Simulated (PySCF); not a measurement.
**A base run of FmH2 (quintet) and its variants**

What does each single edit do to the base result for FmH2 (quintet)?

Computed with PySCF 2.14.0. Level: each script names its method and basis.

4 further runs of the same task are left out: 4 that didn't finish. Runs told in other sessions of the task aren't counted.

**1. Where the work starts**

FmH2 (quintet): 3 atoms, charge 0, spin multiplicity 5.

Bond lengths: Fm1–H2 2.210 Å, Fm1–H3 2.210 Å. Angles: H2–Fm1–H3 22.7°.

**2. The run that the others are compared with**

input.py

```python
from pyscf import gto, scf

mol = gto.M(
    atom='Fm 0 0 -0.0166; H 0.4354 0 2.1502; H -0.4354 0 2.1502',
    basis='jorge-dzp-dkh',
    charge=0,
    spin=4,
    verbose=4,
)
mf = scf.UHF(mol)
mf = mf.sfx2c1e()
mf.level_shift = 0.3
mf.kernel()
mf.nuc_grad_method().kernel()
mf.dip_moment()
print('orbital energies (hartree):', [e[max(0, n-3):n+3].round(4) for e, n in zip(mf.mo_energy, mol.nelec)])
```

Launch:

```console
> OMP_NUM_THREADS=1 python input.py
```

Its log is not repeated here.

Base result: E(SCF) = -34705.721689 Eh, ⟨S²⟩ = 6.004, μ = 4.20 D.

No search for the lowest state was made; open d or f shells can end in a higher solution. The quintet is typed in the script; nothing here shows that it is the ground state.

**3. Jorge-dzp (X2C off)**

Run 1 changes basis set: jorge-dzp-dkh → jorge-dzp; spin-free X2C: on → off.

Edit input.py of step 2 so:

```diff
@@ -4,3 +4,3 @@
     atom='Fm 0 0 -0.0166; H 0.4354 0 2.1502; H -0.4354 0 2.1502',
-    basis='jorge-dzp-dkh',
+    basis='jorge-dzp',
     charge=0,
@@ -10,3 +10,2 @@
 mf = scf.UHF(mol)
-mf = mf.sfx2c1e()
 mf.level_shift = 0.3
```

Launch:

```console
> OMP_NUM_THREADS=1 python input.py
```

Output:

```text
PySCF version 2.14.0

[INPUT] verbose = 4
[INPUT] num. atoms = 3
[INPUT] num. electrons = 102
[INPUT] charge = 0
[INPUT] spin (= nelec alpha-beta = 2S) = 4
[INPUT] symmetry False subgroup None
[INPUT] Mole.unit = angstrom
[INPUT] Symbol           X                Y                Z      unit          X                Y                Z       unit  Magmom
[INPUT]  1 Fm     0.000000000000   0.000000000000  -0.016600000000 AA    0.000000000000   0.000000000000  -0.031369453668 Bohr   0.0
[INPUT]  2 H      0.435400000000   0.000000000000   2.150200000000 AA    0.822786754636   0.000000000000   4.063289113040 Bohr   0.0
[INPUT]  3 H     -0.435400000000   0.000000000000   2.150200000000 AA   -0.822786754636   0.000000000000   4.063289113040 Bohr   0.0

nuclear repulsion = 48.494602674996
number of shells = 31
number of NR pGTOs = 191
number of NR cGTOs = 97
basis = jorge-dzp
ecp = {}

******** <class 'pyscf.scf.uhf.UHF'> ********
method = UHF
initial guess = minao
damping factor = 0
level_shift factor = 0.3
DIIS = <class 'pyscf.scf.diis.CDIIS'>
diis_start_cycle = 1
diis_space = 8
diis_damp = 0
SCF conv_tol = 1e-09
SCF conv_tol_grad = None
SCF max_cycles = 50
direct_scf = True
direct_scf_tol = 1e-13
number electrons alpha = 53  beta = 49
Set gradient conv threshold to 3.16228e-05
MINAO initial guess is not available for super-heavy elements. "atom" initial guess is used.
Spherically averaged atomic HF for {'Fm', 'H'}

******** <class 'pyscf.scf.atom_hf.AtomSphAverageRHF'> ********
method = AtomSphAverageRHF
initial guess = 1e
damping factor = 0
level_shift factor = 0
DIIS = <class 'pyscf.scf.diis.CDIIS'>
diis_start_cycle = 1
diis_space = 8
diis_damp = 0
SCF conv_tol = 1e-09
SCF conv_tol_grad = None
SCF max_cycles = 50
direct_scf = True
direct_scf_tol = 1e-13
atom = Fm
Set gradient conv threshold to 3.16228e-05
Initial guess from hcore.
init E= -31082.6415055939
cycle= 1 E= -31180.6699708417  delta_E=  -98  |g|=    0  |ddm|=   38
cycle= 2 E= -31232.222781711  delta_E= -51.6  |g|=    0  |ddm|= 20.4
cycle= 3 E= -31250.7852471995  delta_E= -18.6  |g|=    0  |ddm|= 10.4
cycle= 4 E= -31250.9801147736  delta_E= -0.195  |g|=    0  |ddm|= 0.476
cycle= 5 E= -31250.9829181347  delta_E= -0.0028  |g|=    0  |ddm|= 0.0874
cycle= 6 E= -31250.9829621006  delta_E= -4.4e-05  |g|=    0  |ddm|= 0.0191
cycle= 7 E= -31250.9829623061  delta_E= -2.06e-07  |g|=    0  |ddm|= 0.00318
cycle= 8 E= -31250.9829623074  delta_E= -1.29e-09  |g|=    0  |ddm|= 0.000463
cycle= 9 E= -31250.9829623079  delta_E= -4.66e-10  |g|=    0  |ddm|= 2.51e-05
Extra cycle  E= -31250.9829623079  delta_E= -5.09e-11  |g|=    0  |ddm|= 7.09e-07
Atomic HF for atom  Fm  converged. SCF energy = -31250.9829623079

******** 1 electron system ********
Atomic HF for atom  H  converged. SCF energy = -0.499058367913911

init E= -31251.9346688887
[... the frontier-level lines of each cycle are left out ...]

cycle= 1 E= -31251.7983700424  delta_E= 0.136  |g|= 1.58  |ddm|= 5.05

[... 25 lines of further cycles left out ...]
cycle= 27 E= -31252.3684374172  delta_E= 1.49e-05  |g|= 0.00152  |ddm|= 0.0085
cycle= 28 E= -31252.3684301921  delta_E= 7.23e-06  |g|= 0.0012  |ddm|= 0.00422
cycle= 29 E= -31252.368418733  delta_E= 1.15e-05  |g|= 0.0011  |ddm|= 0.00934
cycle= 30 E= -31252.3684153143  delta_E= 3.42e-06  |g|= 0.000648  |ddm|= 0.0056
cycle= 31 E= -31252.3684144661  delta_E= 8.48e-07  |g|= 0.000345  |ddm|= 0.00294
cycle= 32 E= -31252.3684143119  delta_E= 1.54e-07  |g|= 0.000159  |ddm|= 0.00114
cycle= 33 E= -31252.3684142628  delta_E= 4.91e-08  |g|= 9.4e-05  |ddm|= 0.000816
cycle= 34 E= -31252.3684142538  delta_E= 9e-09  |g|= 5.27e-05  |ddm|= 0.000625
cycle= 35 E= -31252.3684142528  delta_E= 1e-09  |g|= 2.95e-05  |ddm|= 0.000513
cycle= 36 E= -31252.3684142523  delta_E= 5.38e-10  |g|= 2.03e-05  |ddm|= 0.000278
Extra cycle  E= -31252.3684142529  delta_E= -6.48e-10  |g|= 1.6e-05  |ddm|= 0.000105
converged SCF energy = -31252.3684142529  <S^2> = 6.0038407  2S+1 = 5.001536

******** <class 'pyscf.grad.uhf.Gradients'> for <class 'pyscf.scf.uhf.UHF'> ********
unit = Eh/Bohr
--------------- UHF gradients ---------------
         x                y                z
0 Fm     0.0000000000     0.0000000000    -0.0392318707
1 H    -0.0235891190    -0.0000000000     0.0196159352
2 H     0.0235891190    -0.0000000000     0.0196159354
----------------------------------------------
Dipole moment(X, Y, Z, Debye): -0.00000,  0.00000, -3.30977
orbital energies (hartree): [array([-0.5699, -0.177 , -0.1448,  0.1336,  0.134 ,  0.1624]), array([-0.6346, -0.6296, -0.5285,  0.0128,  0.1237,  0.1237])]
```

Run time: 37 s. Hardware: 1 thread of Arm Neoverse N1, shared host.

Outcome: E(SCF) = -31252.368414 Eh, ⟨S²⟩ = 6.004, μ = 3.31 D.

No relativity is included for the heavy element.

**4. Coordinates × 0.5**

Run 2 changes geometry: coordinates × 1 → coordinates × 0.5.

Edit input.py of step 2 so:

```diff
@@ -3,3 +3,3 @@
 mol = gto.M(
-    atom='Fm 0 0 -0.0166; H 0.4354 0 2.1502; H -0.4354 0 2.1502',
+    atom='Fm 0 0 -0.0083; H 0.2177 0 1.0751; H -0.2177 0 1.0751',
     basis='jorge-dzp-dkh',
```

Launch:

```console
> OMP_NUM_THREADS=1 python input.py
```

Output:

```text
[... 10 set-up lines left out, the same as in an earlier log ...]
[INPUT]  1 Fm     0.000000000000   0.000000000000  -0.008300000000 AA    0.000000000000   0.000000000000  -0.015684726834 Bohr   0.0
[INPUT]  2 H      0.217700000000   0.000000000000   1.075100000000 AA    0.411393377318   0.000000000000   2.031644556520 Bohr   0.0
[INPUT]  3 H     -0.217700000000   0.000000000000   1.075100000000 AA   -0.411393377318   0.000000000000   2.031644556520 Bohr   0.0
[... 1 set-up line left out, the same as in an earlier log ...]
nuclear repulsion = 96.9892053499919
[... 1 set-up line left out, the same as in an earlier log ...]
number of NR pGTOs = 189
[... 1 set-up line left out, the same as in an earlier log ...]
basis = jorge-dzp-dkh
[... 2 set-up lines left out, the same as in an earlier log ...]
******** <class 'pyscf.x2c.sfx2c1e.sfX2C1eUHF'> ********
method = sfX2C1eUHF
[... 14 set-up lines left out, the same as in an earlier log ...]
******** <class 'pyscf.x2c.sfx2c1e.SpinFreeX2CHelper'> ********
approx = 1e
xuncontract = 1
[... 2 set-up lines left out, the same as in an earlier log ...]
Spherically averaged atomic HF for {'H', 'Fm'}
[... 18 set-up lines left out, the same as in an earlier log ...]
init E= -29379.3648344861
cycle= 1 E= -29383.5612677079  delta_E= -4.2  |g|=    0  |ddm|= 40.8
cycle= 2 E= -29518.3088315549  delta_E= -135  |g|=    0  |ddm|= 29.5
cycle= 3 E= -29573.9266452055  delta_E= -55.6  |g|=    0  |ddm|= 27.1
cycle= 4 E= -29584.5248225549  delta_E= -10.6  |g|=    0  |ddm|= 6.44
cycle= 5 E= -29585.7775844619  delta_E= -1.25  |g|=    0  |ddm|= 4.38
cycle= 6 E= -29585.8083637101  delta_E= -0.0308  |g|=    0  |ddm|= 0.516
cycle= 7 E= -29585.8085452577  delta_E= -0.000182  |g|=    0  |ddm|= 0.198
cycle= 8 E= -29585.8085757861  delta_E= -3.05e-05  |g|=    0  |ddm|= 0.0975
cycle= 9 E= -29585.8085769476  delta_E= -1.16e-06  |g|=    0  |ddm|= 0.0223
cycle= 10 E= -29585.808576948  delta_E= -3.49e-10  |g|=    0  |ddm|= 0.000136
Extra cycle  E= -29585.808576948  delta_E= 3.64e-11  |g|=    0  |ddm|= 2.55e-05
Atomic HF for atom  Fm  converged. SCF energy = -29585.808576948

******** 1 electron system ********
Atomic HF for atom  H  converged. SCF energy = -0.499131009387861

init E= -31656.4482086984
[... the frontier-level lines of each cycle are left out ...]

[... 34 lines of further cycles left out ...]
cycle= 34 E= -34704.9878399265  delta_E= -1.41e-06  |g|= 0.00112  |ddm|= 0.0115
cycle= 35 E= -34704.9878403314  delta_E= -4.05e-07  |g|= 0.000376  |ddm|= 0.00302
cycle= 36 E= -34704.9878405728  delta_E= -2.41e-07  |g|= 0.000613  |ddm|= 0.0066
cycle= 37 E= -34704.9878406948  delta_E= -1.22e-07  |g|= 0.000431  |ddm|= 0.00458
cycle= 38 E= -34704.9878407478  delta_E= -5.3e-08  |g|= 0.0002  |ddm|= 0.0024
cycle= 39 E= -34704.9878407563  delta_E= -8.52e-09  |g|= 8.25e-05  |ddm|= 0.000948
cycle= 40 E= -34704.9878407596  delta_E= -3.34e-09  |g|= 9.88e-05  |ddm|= 0.00116
cycle= 41 E= -34704.987840759  delta_E= 6.18e-10  |g|= 5.96e-05  |ddm|= 0.000575
cycle= 42 E= -34704.9878407604  delta_E= -1.37e-09  |g|= 8.11e-06  |ddm|= 0.000131
cycle= 43 E= -34704.9878407613  delta_E= -8.95e-10  |g|= 2.42e-05  |ddm|= 0.000324
Extra cycle  E= -34704.9878407614  delta_E= -1.38e-10  |g|= 9.22e-06  |ddm|= 7.25e-05
converged SCF energy = -34704.9878407614  <S^2> = 6.0143165  2S+1 = 5.0057233

******** <class 'pyscf.grad.uhf.Gradients'> for <class 'pyscf.x2c.sfx2c1e.sfX2C1eUHF'> ********
unit = Eh/Bohr
--------------- sfX2C1eUHF gradients ---------------
         x                y                z
0 Fm    -0.0000000000    -0.0000000001     1.2193524789
1 H    -0.9614081697    -0.0000000003    -0.6096762394
2 H     0.9614081697     0.0000000004    -0.6096762394
----------------------------------------------
Dipole moment(X, Y, Z, Debye):  0.00000,  0.00000, -1.90268
orbital energies (hartree): [array([-0.4125, -0.1903, -0.1448,  0.1252,  0.1828,  0.2127]), array([-0.4776, -0.4492, -0.4265,  0.0192,  0.188 ,  0.1966])]
```

It took 39 s on 1 thread of Arm Neoverse N1, shared host.

The geometry (coordinates × 0.5) was meant as a poor choice, so the numbers below may not describe FmH2 (quintet) as the base run means it. This run: E(SCF) = -34704.987841 Eh (+19.9690 eV from the base), ⟨S²⟩ = 6.014, μ = 1.90 D.

**5. All runs together**

```
                            run  E(SCF) (hartree)  from base (eV)  cycles  gap, α spin (eV)  SCF dipole (D)
                           base     -34705.721689               0      47              8.75            4.20
            jorge-dzp (X2C off)     -31252.368414  not comparable      36              7.58            3.31
coordinates × 0.5 (poor choice)     -34704.987841        +19.9690      43              7.35            1.90
```

Distance from each run's final energy (log10 hartree) by cycle:

```
                            run  cycle 1  cycle 2  cycle 3  cycle 5  cycle 8  cycle 12
                           base      0.5      0.7      0.4     -0.5     -2.3      -3.0
            jorge-dzp (X2C off)     -0.2     -1.1     -2.0     -2.6     -4.1      -3.8
coordinates × 0.5 (poor choice)      0.4      0.4      0.0     -1.3     -2.4      -3.4
```

Rows marked «poor choice» come from settings spoiled on purpose.
